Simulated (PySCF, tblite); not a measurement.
# C6H8AsN: geometry, infrared bands and NMR shifts

What infrared bands and NMR shifts should C6H8AsN (`C#C[C@H](C#N)CC[AsH2]`) show?

Programs: tblite 0.8.0 and PySCF 2.14.0, with density-fitted response routines of our own. Each step states its level of theory. These are calculated values for one molecule in the gas phase, unless marked as measured. Atoms are numbered from 0 throughout.

### 1 The starting structure

16 atoms, charge 0, multiplicity 1; geometry from: force field or distance geometry start.

Bonds of the start (Å): C0–C1 1.19, C1–C2 1.49, C2–C3 1.46, C3–N4 1.17, C2–C5 1.53, C5–C6 1.54, C6–As7 1.99, C0–H8 1.06, C2–H9 1.11, C5–H10 1.11, C5–H11 1.12, C6–H12 1.10, C6–H13 1.11, As7–H14 1.56, As7–H15 1.57.

### 2 Optimising the geometry with GFN2-xTB

What the job is given:

```
{"job": {"kind": "relax", "xc": "GFN2-xTB", "basis": "xTB"}, "charge": 0, "multiplicity": 1}
C     -2.534400     0.845800    -1.253900
C     -1.860400     0.136300    -0.579000
C     -1.006000    -0.746100     0.265400
C     -1.707800    -0.981500     1.524900
N     -2.253000    -1.185800     2.543300
C      0.356100    -0.107300     0.522900
C      1.206300    -0.007900    -0.754800
As     2.996900     0.758900    -0.371900
H     -3.141100     1.474700    -1.852000
H     -0.890800    -1.717500    -0.252300
H      0.228700     0.906000     0.962500
H      0.908100    -0.734300     1.264800
H      0.697300     0.640300    -1.487500
H      1.348100    -1.022100    -1.193900
H      3.233800    -0.167500     0.858500
H      2.410600     1.916900     0.509700
```

The run is started by

```console
$ OMP_NUM_THREADS=1 python probes_run.py task.json out
```

One launch serves the whole session: the jobs run in the order shown.

**Question.** This job is followed by: GFN2-xTB harmonic vibrations, gas phase; GIAO PBE0/pcSseg-1 NMR shielding, non-relativistic, gas phase. What will the session give for the following? strongest single infrared mode (GFN2-xTB); zero-point energy (GFN2-xTB); 13C shifts against TMS (PBE0/pcSseg-1); 1H shifts against TMS (PBE0/pcSseg-1, means over atoms taken as alike); 15N shifts against NH3 (PBE0/pcSseg-1); 75As shifts against AsH3 (PBE0/pcSseg-1); surface potential, least and greatest.

**Answer**, as computed:

| quantity | value |
| --- | --- |
| strongest single infrared mode (GFN2-xTB) | 1918 cm⁻¹, 773 km/mol |
| zero-point energy (GFN2-xTB) | 71.5 kcal/mol |
| 13C shifts against TMS (PBE0/pcSseg-1) | 121.8, 82.7, 80.3, 45.9, 24.7, 20.2 ppm |
| 1H shifts against TMS (PBE0/pcSseg-1, means over atoms taken as alike) | 3.08, 2.98, 2.16, 2.15, 1.92, 1.80, 1.06 ppm |
| 15N shifts against NH3 (PBE0/pcSseg-1) | 300.0 ppm |
| 75As shifts against AsH3 (PBE0/pcSseg-1) | 326 ppm |
| surface potential, least and greatest | -1.70 V and 1.59 V |

**Reading.** Relaxing lowered the energy by 0.181 eV in 40 steps; the close pair that moved most is As7–H15, from 1.569 to 1.502 Å. All 42 modes are real, so the xTB geometry is a minimum. The strongest single mode, at 1918 cm⁻¹, moves mainly H14. GFN2-xTB is a fitted tight-binding method: band positions and strengths are rough. Its intensities can rank the bands wrongly. C3 (nitrile carbon) lies farthest downfield among carbon, at 121.8 ppm; typical of a nitrile. At PBE0/pcSseg-1: The widest tensor belongs to N4: span 485 ppm, with a paramagnetic part of -371 ppm. Spin-orbit coupling is left out, which matters for shieldings and couplings at and beside the heavy atoms.

Wall times with 16 atoms in the input: PBE0/pcSseg-1 NMR shielding in PySCF, 82 s, on one thread of Arm Neoverse N1. The hosts were shared with other jobs, which can slow a run.
